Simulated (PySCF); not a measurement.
# How the numerical set-up moves the result for Co⁺ (triplet)

The method stays; parts of the set-up, such as the basis or the Hamiltonian, are changed.

Program: PySCF 2.14.0. Level of theory: each script names its method and basis. These are calculated values, not measurements.

4 further runs of the same task are left out: 4 that didn't finish.

### 1 The atom

Co⁺ (triplet): 1 atom, charge 1, spin multiplicity 3.

### 2 Base script

input.py reads:

```python
from pyscf import gto, scf, mcscf

mol = gto.M(
    atom='Co 0 0 0',
    basis='x2c-tzvpall',
    charge=1,
    spin=2,
    verbose=4,
)
mf = scf.ROHF(mol)
mf = mf.sfx2c1e()
mf = mf.density_fit(auxbasis='def2-universal-jkfit')
mf.level_shift = 0.3
mf = mf.newton()
mf.kernel()
mc = mcscf.CASSCF(mf, 4, 4)
mc.kernel()
mc.analyze()
mf.dip_moment()
print('orbital energies (hartree):', mf.mo_energy[..., max(0, mol.nelec[1]-3):mol.nelec[0]+3].round(4))
```

Started as:

```bash
OMP_NUM_THREADS=1 python input.py
```

The log of the run:

```text
PySCF version 2.14.0

[INPUT] verbose = 4
[INPUT] num. atoms = 1
[INPUT] num. electrons = 26
[INPUT] charge = 1
[INPUT] spin (= nelec alpha-beta = 2S) = 2
[INPUT] symmetry False subgroup None
[INPUT] Mole.unit = angstrom
[INPUT] Symbol           X                Y                Z      unit          X                Y                Z       unit  Magmom
[INPUT]  1 Co     0.000000000000   0.000000000000   0.000000000000 AA    0.000000000000   0.000000000000   0.000000000000 Bohr   0.0

nuclear repulsion = 0
number of shells = 4
number of NR pGTOs = 95
number of NR cGTOs = 48
basis = x2c-tzvpall
ecp = {}

******** <class 'pyscf.soscf.newton_ah.SecondOrderDFsfX2C1eROHF'> ********
method = SecondOrderDFsfX2C1eROHF
initial guess = minao
damping factor = 0
level_shift factor = 0.3
DIIS = <class 'pyscf.scf.diis.CDIIS'>
diis_start_cycle = 1
diis_space = 8
diis_damp = 0
SCF conv_tol = 1e-09
SCF conv_tol_grad = None
SCF max_cycles = 50
direct_scf = False
num. doubly occ = 12  num. singly occ = 2

******** <class 'pyscf.x2c.sfx2c1e.SpinFreeX2CHelper'> ********
approx = 1e
xuncontract = 1
******** <class 'pyscf.df.df_jk.DFsfX2C1eROHF'> Newton solver flags ********
SCF tol = 1e-09
conv_tol_grad = None
max. SCF cycles = 50
direct_scf = False
max_cycle_inner = 12
max_stepsize = 0.05
ah_start_tol = 1e+09
ah_level_shift = 0
ah_conv_tol = 1e-12
ah_lindep = 1e-14
ah_start_cycle = 1
ah_max_cycle = 40
ah_grad_trust_region = 2.5
kf_interval = 4
kf_trust_region = 5
canonicalization = True
Set conv_tol_grad to 3.16228e-05
******** <class 'pyscf.df.df.DF'> ********
auxbasis = def2-universal-jkfit

WARN: HOMO 0.173506217156566 >= LUMO 0.173506217170233

Initial guess E= -1383.97447213432  |g|= 6.72694
macro= 0  E= -1390.37197835406  delta_E= -6.39751  |g|= 1.56037  3 KF 15 JK
macro= 1  E= -1391.14113708623  delta_E= -0.769159  |g|= 0.899964  2 KF 14 JK
macro= 2  E= -1391.44930588358  delta_E= -0.308169  |g|= 0.389727  3 KF 16 JK
macro= 3  E= -1391.53803912507  delta_E= -0.0887332  |g|= 0.379414  2 KF 6 JK
macro= 4  E= -1391.56484198759  delta_E= -0.0268029  |g|= 0.0674  3 KF 11 JK
macro= 5  E= -1391.56503000356  delta_E= -0.000188016  |g|= 4.99333e-05  4 KF 19 JK
macro= 6  E= -1391.5650300038  delta_E= -2.34195e-10  |g|= 1.24602e-05  1 KF 5 JK
Canonicalize SCF orbitals
macro X = 7  E=-1391.5650300038  |g|= 1.24602e-05  total 19 KF 94 JK
converged SCF energy = -1391.5650300038

******** <class 'pyscf.mcscf.df.DFCASSCF'> ********
CAS (3e+1e, 4o), ncore = 11, nvir = 33
max_cycle_macro = 50
max_cycle_micro = 4
conv_tol = 1e-07
conv_tol_grad = None
orbital rotation max_stepsize = 0.02
orbital rotation threshold for CI restart = 0.01
augmented hessian ah_max_cycle = 30
augmented hessian ah_conv_tol = 1e-12
augmented hessian ah_linear dependence = 1e-14
augmented hessian ah_level shift = 1e-08
augmented hessian ah_start_tol = 2.5
augmented hessian ah_start_cycle = 3
augmented hessian ah_grad_trust_region = 3
kf_trust_region = 3
kf_interval = 4
ci_response_space = 4
ci_grad_trust_region = 3
with_dep4 0
natorb = False
canonicalization = True
sorting_mo_energy = False
ao2mo_level = 2
internal_rotation = False
******** <class 'pyscf.fci.direct_spin1.FCISolver'> ********
max. cycles = 50
conv_tol = 1e-08
davidson only = False
linear dependence = 1e-12
level shift = 0.001
max iter space = 12
nroots = 1
pspace_size = 400
spin = None
DFCASCI/DFCASSCF: density fitting for JK matrix and 2e integral transformation
CASCI E = -1391.56509107690  S^2 = 2.0000000
Set conv_tol_grad to 0.000316228
macro iter   1 ( 21 JK    4 micro), CASSCF E = -1391.56552236687  dE = -4.31289970e-04  S^2 = 2.0000000
               |grad[o]|=0.000371  |grad[c]|=0.00472  |ddm|=0.0125  |maxRot[o]|=0.283
macro iter   2 ( 21 JK    4 micro), CASSCF E = -1391.56567030226  dE = -1.47935397e-04  S^2 = 2.0000000
               |grad[o]|=0.00318  |grad[c]|=0.00845  |ddm|=0.00657  |maxRot[o]|=0.149
macro iter   3 ( 21 JK    4 micro), CASSCF E = -1391.56574385900  dE = -7.35567357e-05  S^2 = 2.0000000
               |grad[o]|=0.00278  |grad[c]|=0.00878  |ddm|=0.00818  |maxRot[o]|=0.0771
macro iter   4 ( 12 JK    3 micro), CASSCF E = -1391.56580707939  dE = -6.32203864e-05  S^2 = 2.0000000
               |grad[o]|=0.00235  |grad[c]|=0.0157  |ddm|=0.0169  |maxRot[o]|=0.0855
macro iter   5 (  7 JK    2 micro), CASSCF E = -1391.56588821363  dE = -8.11342388e-05  S^2 = 2.0000000
               |grad[o]|=0.00196  |grad[c]|=0.00662  |ddm|=0.00786  |maxRot[o]|=0.0698
macro iter   6 (  7 JK    2 micro), CASSCF E = -1391.56600532111  dE = -1.17107484e-04  S^2 = 2.0000000
               |grad[o]|=0.00224  |grad[c]|=0.00519  |ddm|=0.00679  |maxRot[o]|=0.0697
macro iter   7 ( 12 JK    3 micro), CASSCF E = -1391.56653240343  dE = -5.27082319e-04  S^2 = 2.0000000
               |grad[o]|=0.00242  |grad[c]|=0.0112  |ddm|=0.00314  |maxRot[o]|=0.0882
macro iter   8 ( 21 JK    4 micro), CASSCF E = -1391.57247024882  dE = -5.93784539e-03  S^2 = 2.0000000
               |grad[o]|=0.00372  |grad[c]|=0.0882  |ddm|=0.0151  |maxRot[o]|=0.302
macro iter   9 ( 21 JK    4 micro), CASSCF E = -1391.57675120635  dE = -4.28095754e-03  S^2 = 2.0000000
               |grad[o]|=0.0219  |grad[c]|=0.0251  |ddm|=0.00976  |maxRot[o]|=0.244
macro iter  10 ( 21 JK    4 micro), CASSCF E = -1391.57709510380  dE = -3.43897451e-04  S^2 = 2.0000000
               |grad[o]|=0.0146  |grad[c]|=0.016  |ddm|=0.00123  |maxRot[o]|=0.0485
macro iter  11 ( 21 JK    4 micro), CASSCF E = -1391.57722096795  dE = -1.25864151e-04  S^2 = 2.0000000
               |grad[o]|=0.00789  |grad[c]|=0.0161  |ddm|=0.0011  |maxRot[o]|=0.0213
macro iter  12 ( 17 JK    4 micro), CASSCF E = -1391.57747749673  dE = -2.56528774e-04  S^2 = 2.0000000
               |grad[o]|=0.00646  |grad[c]|=0.0169  |ddm|=0.00107  |maxRot[o]|=0.0699
macro iter  13 ( 19 JK    4 micro), CASSCF E = -1391.57754195956  dE = -6.44628294e-05  S^2 = 2.0000000
               |grad[o]|=0.00495  |grad[c]|=0.00768  |ddm|=0.00304  |maxRot[o]|=0.0515
macro iter  14 ( 18 JK    4 micro), CASSCF E = -1391.57763693939  dE = -9.49798348e-05  S^2 = 2.0000000
               |grad[o]|=0.00368  |grad[c]|=0.00272  |ddm|=0.00242  |maxRot[o]|=0.041
macro iter  15 ( 19 JK    4 micro), CASSCF E = -1391.57760422495  dE =  3.27144455e-05  S^2 = 2.0000000
               |grad[o]|=0.00182  |grad[c]|=0.00384  |ddm|=0.00226  |maxRot[o]|=0.0264
macro iter  16 ( 21 JK    4 micro), CASSCF E = -1391.57762382281  dE = -1.95978637e-05  S^2 = 2.0000000
               |grad[o]|=0.00263  |grad[c]|=0.00405  |ddm|=0.000763  |maxRot[o]|=0.0179
macro iter  17 ( 20 JK    4 micro), CASSCF E = -1391.57762022789  dE =  3.59492401e-06  S^2 = 2.0000000
               |grad[o]|=0.00173  |grad[c]|=0.00518  |ddm|=0.00103  |maxRot[o]|=0.0132
macro iter  18 ( 21 JK    4 micro), CASSCF E = -1391.57765410869  dE = -3.38808079e-05  S^2 = 2.0000000
               |grad[o]|=0.0017  |grad[c]|=0.00136  |ddm|=0.000818  |maxRot[o]|=0.0263
macro iter  19 ( 17 JK    4 micro), CASSCF E = -1391.57766305968  dE = -8.95099060e-06  S^2 = 2.0000000
               |grad[o]|=0.00097  |grad[c]|=0.00221  |ddm|=0.000973  |maxRot[o]|=0.00911
macro iter  20 ( 17 JK    4 micro), CASSCF E = -1391.57766366528  dE = -6.05593868e-07  S^2 = 2.0000000
               |grad[o]|=0.000774  |grad[c]|=0.00159  |ddm|=0.00058  |maxRot[o]|=0.00185
macro iter  21 ( 12 JK    4 micro), CASSCF E = -1391.57766478494  dE = -1.11965733e-06  S^2 = 2.0000000
               |grad[o]|=0.000778  |grad[c]|=0.00158  |ddm|=0.000615  |maxRot[o]|=0.0012
macro iter  22 ( 10 JK    4 micro), CASSCF E = -1391.57766651558  dE = -1.73063972e-06  S^2 = 2.0000000
               |grad[o]|=0.000695  |grad[c]|=0.00132  |ddm|=0.000557  |maxRot[o]|=0.003
macro iter  23 ( 11 JK    4 micro), CASSCF E = -1391.57766882041  dE = -2.30483147e-06  S^2 = 2.0000000
               |grad[o]|=0.000608  |grad[c]|=0.000838  |ddm|=0.000425  |maxRot[o]|=0.00531
macro iter  24 ( 15 JK    3 micro), CASSCF E = -1391.57767041940  dE = -1.59898855e-06  S^2 = 2.0000000
               |grad[o]|=0.000406  |grad[c]|=0.00028  |ddm|=0.000208  |maxRot[o]|=0.0077
macro iter  25 (  6 JK    1 micro), CASSCF E = -1391.57767054552  dE = -1.26128725e-07  S^2 = 2.0000000
               |grad[o]|=0.000157  |grad[c]|=0.000321  |ddm|=6.4e-05  |maxRot[o]|=0.00193
macro iter  26 (  5 JK    1 micro), CASSCF E = -1391.57767056789  dE = -2.23658390e-08  S^2 = 2.0000000
               |grad[o]|=0.000117  |grad[c]|=0.000174  |ddm|=4.55e-05  |maxRot[o]|=0.000372
1-step CASSCF converged in  26 macro (413 JK  91 micro) steps
CASSCF canonicalization
Density matrix diagonal elements [1.99360458 1.00002631 1.00000538 0.00636373]
CASSCF energy = -1391.57767056789
CASCI E = -1391.57767056789  E(CI) = -9.21928899643763  S^2 = 2.0000000
Natural occ [1.99388324 1.         1.         0.00611676]
Natural orbital (expansion on meta-Lowdin AOs) in CAS space
               #1        #2        #3        #4
0 Co 1s          0.00002  -0.00000   0.00000  -0.00000
0 Co 2s         -0.00964   0.00000  -0.00000  -0.00004
0 Co 3s         -0.18036   0.00000  -0.00000  -0.00260
0 Co 4s          0.01625  -0.00000  -0.00002  -0.18809
0 Co 5s         -0.00424   0.00000   0.00001  -0.00425
0 Co 6s          0.00468  -0.00000  -0.00001  -0.23393
0 Co 2px         0.00622  -0.00000   0.00000   0.00003
0 Co 2py        -0.01173  -0.00000   0.00000  -0.00006
0 Co 2pz         0.00370   0.00001   0.00000   0.00002
0 Co 3px         0.16348  -0.00002   0.00003   0.00246
0 Co 3py        -0.30805  -0.00000   0.00002  -0.00463
0 Co 3pz         0.09719   0.00003   0.00002   0.00146
0 Co 4px         0.00441  -0.00048   0.00063  -0.13411
0 Co 4py        -0.00831  -0.00002   0.00047   0.25272
0 Co 4pz         0.00262   0.00075   0.00042  -0.07973
0 Co 5px         0.00147  -0.00017   0.00022  -0.15926
0 Co 5py        -0.00277  -0.00001   0.00016   0.30011
0 Co 5pz         0.00087   0.00026   0.00014  -0.09468
0 Co 6px        -0.00090   0.00010  -0.00013  -0.01034
0 Co 6py         0.00170   0.00000  -0.00010   0.01949
0 Co 6pz        -0.00054  -0.00015  -0.00008  -0.00615
0 Co 3dxy        0.60783   0.20294  -0.51387   0.02009
0 Co 3dyz        0.36132  -0.33253  -0.35631   0.01194
0 Co 3dz^2       0.35832   0.70458   0.43747   0.01184
0 Co 3dxz       -0.19187   0.40607  -0.11975  -0.00634
0 Co 3dx2-y2     0.41191  -0.43154   0.63449   0.01360
0 Co 4dxy        0.01562  -0.00256   0.00612  -0.52591
0 Co 4dyz        0.00929   0.00419   0.00425  -0.31265
0 Co 4dz^2       0.00921  -0.00834  -0.00517  -0.30979
0 Co 4dxz       -0.00493  -0.00481   0.00120   0.16592
0 Co 4dx2-y2     0.01059   0.00512  -0.00771  -0.35607
0 Co 5dxy        0.01094   0.00402  -0.01027  -0.14452
0 Co 5dyz        0.00650  -0.00659  -0.00712  -0.08592
0 Co 5dz^2       0.00645   0.01409   0.00875  -0.08513
0 Co 5dxz       -0.00345   0.00812  -0.00245   0.04559
0 Co 5dx2-y2     0.00741  -0.00863   0.01265  -0.09784
0 Co 6dxy       -0.00076   0.00241  -0.00611  -0.09604
0 Co 6dyz       -0.00045  -0.00395  -0.00424  -0.05709
0 Co 6dz^2      -0.00045   0.00839   0.00521  -0.05656
0 Co 6dxz        0.00024   0.00483  -0.00143   0.03030
0 Co 6dx2-y2    -0.00051  -0.00514   0.00755  -0.06501
0 Co 4f-3        0.00019   0.00001  -0.00001   0.00375
0 Co 4f-2        0.00014  -0.00000  -0.00000  -0.02711
0 Co 4f-1        0.00016  -0.00001  -0.00001   0.02089
0 Co 4f+0       -0.00166  -0.00000  -0.00000  -0.01294
0 Co 4f+1       -0.00021   0.00001   0.00000  -0.01033
0 Co 4f+2        0.00014  -0.00000   0.00000  -0.01864
0 Co 4f+3       -0.00145   0.00000  -0.00000  -0.03715
<mo_coeff-mcscf|mo_coeff-hf>  1      1        1.00000000
<mo_coeff-mcscf|mo_coeff-hf>  2      2        0.99995326
<mo_coeff-mcscf|mo_coeff-hf>  3      3        0.73650273
<mo_coeff-mcscf|mo_coeff-hf>  3      4        0.67621823
<mo_coeff-mcscf|mo_coeff-hf>  4      3       -0.63556021
<mo_coeff-mcscf|mo_coeff-hf>  4      4        0.70043504
<mo_coeff-mcscf|mo_coeff-hf>  5      5        0.94555899
<mo_coeff-mcscf|mo_coeff-hf>  6      6        0.98021367
<mo_coeff-mcscf|mo_coeff-hf>  7      7        0.75603255
<mo_coeff-mcscf|mo_coeff-hf>  7      8       -0.52036188
<mo_coeff-mcscf|mo_coeff-hf>  8      7        0.62271792
<mo_coeff-mcscf|mo_coeff-hf>  8      8        0.75865977
<mo_coeff-mcscf|mo_coeff-hf>  9      9        0.82676067
<mo_coeff-mcscf|mo_coeff-hf>  10     10       0.87424947
<mo_coeff-mcscf|mo_coeff-hf>  11     10      -0.41772528
<mo_coeff-mcscf|mo_coeff-hf>  11     11       0.90599942
<mo_coeff-mcscf|mo_coeff-hf>  12     12       0.86939115
<mo_coeff-mcscf|mo_coeff-hf>  13     13       0.99999072
<mo_coeff-mcscf|mo_coeff-hf>  14     14       0.99997355
<mo_coeff-mcscf|mo_coeff-hf>  15     30      -0.52956192
<mo_coeff-mcscf|mo_coeff-hf>  16     15      -0.96327413
<mo_coeff-mcscf|mo_coeff-hf>  17     16       0.83592809
<mo_coeff-mcscf|mo_coeff-hf>  17     17      -0.41898711
<mo_coeff-mcscf|mo_coeff-hf>  18     16       0.52267280
<mo_coeff-mcscf|mo_coeff-hf>  18     17       0.80478066
<mo_coeff-mcscf|mo_coeff-hf>  19     18       0.83273456
<mo_coeff-mcscf|mo_coeff-hf>  20     19       0.90903832
<mo_coeff-mcscf|mo_coeff-hf>  21     20       0.76137819
<mo_coeff-mcscf|mo_coeff-hf>  21     22      -0.59339095
<mo_coeff-mcscf|mo_coeff-hf>  22     20      -0.46582871
<mo_coeff-mcscf|mo_coeff-hf>  22     21       0.85371909
<mo_coeff-mcscf|mo_coeff-hf>  23     23       0.74875257
<mo_coeff-mcscf|mo_coeff-hf>  23     24       0.66091122
<mo_coeff-mcscf|mo_coeff-hf>  24     23      -0.66103184
<mo_coeff-mcscf|mo_coeff-hf>  24     24       0.74919151
<mo_coeff-mcscf|mo_coeff-hf>  25     22       0.56945846
<mo_coeff-mcscf|mo_coeff-hf>  26     25       0.78216005
<mo_coeff-mcscf|mo_coeff-hf>  26     26      -0.43536864
<mo_coeff-mcscf|mo_coeff-hf>  26     27      -0.44573337
<mo_coeff-mcscf|mo_coeff-hf>  27     25       0.59094749
<mo_coeff-mcscf|mo_coeff-hf>  27     26       0.74509848
<mo_coeff-mcscf|mo_coeff-hf>  28     26      -0.40812240
<mo_coeff-mcscf|mo_coeff-hf>  28     27       0.67857005
<mo_coeff-mcscf|mo_coeff-hf>  28     30       0.43754628
<mo_coeff-mcscf|mo_coeff-hf>  29     28       0.76759614
<mo_coeff-mcscf|mo_coeff-hf>  29     29       0.40058126
<mo_coeff-mcscf|mo_coeff-hf>  29     30      -0.50023346
<mo_coeff-mcscf|mo_coeff-hf>  30     28      -0.54251995
<mo_coeff-mcscf|mo_coeff-hf>  30     29       0.82146079
<mo_coeff-mcscf|mo_coeff-hf>  31     31       0.71092163
<mo_coeff-mcscf|mo_coeff-hf>  31     32       0.70301259
<mo_coeff-mcscf|mo_coeff-hf>  32     31      -0.70307903
<mo_coeff-mcscf|mo_coeff-hf>  32     32       0.71104072
<mo_coeff-mcscf|mo_coeff-hf>  33     35       0.71650009
<mo_coeff-mcscf|mo_coeff-hf>  34     33       0.79955507
<mo_coeff-mcscf|mo_coeff-hf>  34     34      -0.48429089
<mo_coeff-mcscf|mo_coeff-hf>  35     33       0.56943295
<mo_coeff-mcscf|mo_coeff-hf>  35     34       0.79930235
<mo_coeff-mcscf|mo_coeff-hf>  36     36       0.89240007
<mo_coeff-mcscf|mo_coeff-hf>  37     39       0.75711252
<mo_coeff-mcscf|mo_coeff-hf>  38     37       0.80589293
<mo_coeff-mcscf|mo_coeff-hf>  38     38       0.43694552
<mo_coeff-mcscf|mo_coeff-hf>  39     37      -0.54019656
<mo_coeff-mcscf|mo_coeff-hf>  39     38       0.81880612
<mo_coeff-mcscf|mo_coeff-hf>  40     40       0.99762016
<mo_coeff-mcscf|mo_coeff-hf>  41     41       0.99764445
<mo_coeff-mcscf|mo_coeff-hf>  42     42       0.99327151
<mo_coeff-mcscf|mo_coeff-hf>  43     43       0.76142226
<mo_coeff-mcscf|mo_coeff-hf>  43     44       0.59051230
<mo_coeff-mcscf|mo_coeff-hf>  44     44       0.72733026
<mo_coeff-mcscf|mo_coeff-hf>  44     45       0.58499603
<mo_coeff-mcscf|mo_coeff-hf>  45     43       0.53985368
<mo_coeff-mcscf|mo_coeff-hf>  45     45       0.76549570
<mo_coeff-mcscf|mo_coeff-hf>  46     48       0.98021450
<mo_coeff-mcscf|mo_coeff-hf>  47     46       0.66962157
<mo_coeff-mcscf|mo_coeff-hf>  47     47       0.73500652
<mo_coeff-mcscf|mo_coeff-hf>  48     46       0.72299028
<mo_coeff-mcscf|mo_coeff-hf>  48     47      -0.67780222
** Largest CI components **
  [alpha occ-orbitals] [beta occ-orbitals]            CI coefficient
  [0 1 2]              [0]                             0.998299736902
 ** Mulliken pop on meta-lowdin orthogonal AOs  **
 ** Mulliken pop  **
pop of  0 Co 1s           2.00000
pop of  0 Co 2s           2.00000
pop of  0 Co 3s           1.99972
pop of  0 Co 4s           0.00081
pop of  0 Co 5s           0.00004
pop of  0 Co 6s           0.00042
pop of  0 Co 2px          2.00000
pop of  0 Co 2py          2.00000
pop of  0 Co 2pz          2.00000
pop of  0 Co 3px          1.99963
pop of  0 Co 3py          1.99919
pop of  0 Co 3pz          1.99975
pop of  0 Co 4px          0.00019
pop of  0 Co 4py          0.00056
pop of  0 Co 4pz          0.00010
pop of  0 Co 5px          0.00024
pop of  0 Co 5py          0.00064
pop of  0 Co 5pz          0.00013
pop of  0 Co 6px          0.00000
pop of  0 Co 6py          0.00001
pop of  0 Co 6pz          0.00000
pop of  0 Co 3dxy         1.69053
pop of  0 Co 3dyz         1.76005
pop of  0 Co 3dz^2        1.30981
pop of  0 Co 3dxz         1.81904
pop of  0 Co 3dx2-y2      1.40851
pop of  0 Co 4dxy         0.00247
pop of  0 Co 4dyz         0.00127
pop of  0 Co 4dz^2        0.00100
pop of  0 Co 4dxz         0.00082
pop of  0 Co 4dx2-y2      0.00127
pop of  0 Co 5dxy         0.00071
pop of  0 Co 5dyz         0.00067
pop of  0 Co 5dz^2        0.00053
pop of  0 Co 5dxz         0.00066
pop of  0 Co 5dx2-y2      0.00057
pop of  0 Co 6dxy         0.00010
pop of  0 Co 6dyz         0.00006
pop of  0 Co 6dz^2        0.00012
pop of  0 Co 6dxz         0.00004
pop of  0 Co 6dx2-y2      0.00011
pop of  0 Co 4f-3         0.00003
pop of  0 Co 4f-2         0.00001
pop of  0 Co 4f-1         0.00004
pop of  0 Co 4f+0         0.00004
pop of  0 Co 4f+1         0.00002
pop of  0 Co 4f+2         0.00002
pop of  0 Co 4f+3         0.00005
 ** Mulliken atomic charges  **
charge of    0Co =      1.00000
Mulliken spin population analysis on meta-Lowdin AOs:
 ** Mulliken pop on meta-lowdin orthogonal AOs  **
 ** Mulliken pop  **
pop of  0 Co 1s          -0.00000
pop of  0 Co 2s           0.00000
pop of  0 Co 3s           0.00001
pop of  0 Co 4s          -0.00006
pop of  0 Co 5s           0.00000
pop of  0 Co 6s          -0.00002
pop of  0 Co 2px          0.00000
pop of  0 Co 2py          0.00000
pop of  0 Co 2pz          0.00000
pop of  0 Co 3px          0.00001
pop of  0 Co 3py          0.00003
pop of  0 Co 3pz          0.00000
pop of  0 Co 4px         -0.00001
pop of  0 Co 4py         -0.00004
pop of  0 Co 4pz         -0.00000
pop of  0 Co 5px         -0.00000
pop of  0 Co 5py         -0.00001
pop of  0 Co 5pz         -0.00000
pop of  0 Co 6px          0.00000
pop of  0 Co 6py          0.00000
pop of  0 Co 6pz          0.00000
pop of  0 Co 3dxy         0.30549
pop of  0 Co 3dyz         0.23761
pop of  0 Co 3dz^2        0.68788
pop of  0 Co 3dxz         0.17925
pop of  0 Co 3dx2-y2      0.58890
pop of  0 Co 4dxy        -0.00011
pop of  0 Co 4dyz        -0.00002
pop of  0 Co 4dz^2        0.00004
pop of  0 Co 4dxz         0.00001
pop of  0 Co 4dx2-y2      0.00002
pop of  0 Co 5dxy         0.00009
pop of  0 Co 5dyz         0.00008
pop of  0 Co 5dz^2        0.00026
pop of  0 Co 5dxz         0.00007
pop of  0 Co 5dx2-y2      0.00022
pop of  0 Co 6dxy         0.00005
pop of  0 Co 6dyz         0.00003
pop of  0 Co 6dz^2        0.00010
pop of  0 Co 6dxz         0.00003
pop of  0 Co 6dx2-y2      0.00008
pop of  0 Co 4f-3         0.00000
pop of  0 Co 4f-2        -0.00000
pop of  0 Co 4f-1         0.00000
pop of  0 Co 4f+0         0.00000
pop of  0 Co 4f+1         0.00000
pop of  0 Co 4f+2        -0.00000
pop of  0 Co 4f+3         0.00000
 ** Mulliken atomic charges  **
charge of    0Co =     25.00000
spop of 0 Co 1s        -0.00000
spop of 0 Co 2s         0.00000
spop of 0 Co 3s         0.00001
spop of 0 Co 4s        -0.00006
spop of 0 Co 5s         0.00000
spop of 0 Co 6s        -0.00002
spop of 0 Co 2px        0.00000
spop of 0 Co 2py        0.00000
spop of 0 Co 2pz        0.00000
spop of 0 Co 3px        0.00001
spop of 0 Co 3py        0.00003
spop of 0 Co 3pz        0.00000
spop of 0 Co 4px       -0.00001
spop of 0 Co 4py       -0.00004
spop of 0 Co 4pz       -0.00000
spop of 0 Co 5px       -0.00000
spop of 0 Co 5py       -0.00001
spop of 0 Co 5pz       -0.00000
spop of 0 Co 6px        0.00000
spop of 0 Co 6py        0.00000
spop of 0 Co 6pz        0.00000
spop of 0 Co 3dxy       0.30549
spop of 0 Co 3dyz       0.23761
spop of 0 Co 3dz^2      0.68788
spop of 0 Co 3dxz       0.17925
spop of 0 Co 3dx2-y2    0.58890
spop of 0 Co 4dxy      -0.00011
spop of 0 Co 4dyz      -0.00002
spop of 0 Co 4dz^2      0.00004
spop of 0 Co 4dxz       0.00001
spop of 0 Co 4dx2-y2    0.00002
spop of 0 Co 5dxy       0.00009
spop of 0 Co 5dyz       0.00008
spop of 0 Co 5dz^2      0.00026
spop of 0 Co 5dxz       0.00007
spop of 0 Co 5dx2-y2    0.00022
spop of 0 Co 6dxy       0.00005
spop of 0 Co 6dyz       0.00003
spop of 0 Co 6dz^2      0.00010
spop of 0 Co 6dxz       0.00003
spop of 0 Co 6dx2-y2    0.00008
spop of 0 Co 4f-3       0.00000
spop of 0 Co 4f-2      -0.00000
spop of 0 Co 4f-1       0.00000
spop of 0 Co 4f+0       0.00000
spop of 0 Co 4f+1       0.00000
spop of 0 Co 4f+2      -0.00000
spop of 0 Co 4f+3       0.00000
Mulliken atomic spins:
spin of  0Co =      2.00000
Dipole moment(X, Y, Z, Debye):  0.00000, -0.00000, -0.00000
orbital energies (hartree): [-0.7107 -0.7107 -0.7107 -0.3049 -0.3049 -0.2245 -0.0865 -0.0865]
```

Wall time 30 s (1 thread of Arm Neoverse N1, shared host).

In short: E(SCF) = -1391.565030 Eh, 7 macro-iterations, E(CAS) − E(SCF) = -0.01264 Eh.

No search for the lowest state was made; open d or f shells can end in a higher solution. The triplet is typed in the script; nothing here shows that it is the ground state.

Natural occupations of the active orbitals: 1.99, 1.00, 1.00, 0.01. All lie within 0.1 of a whole number.

(Part 1 of 4 ends here.)
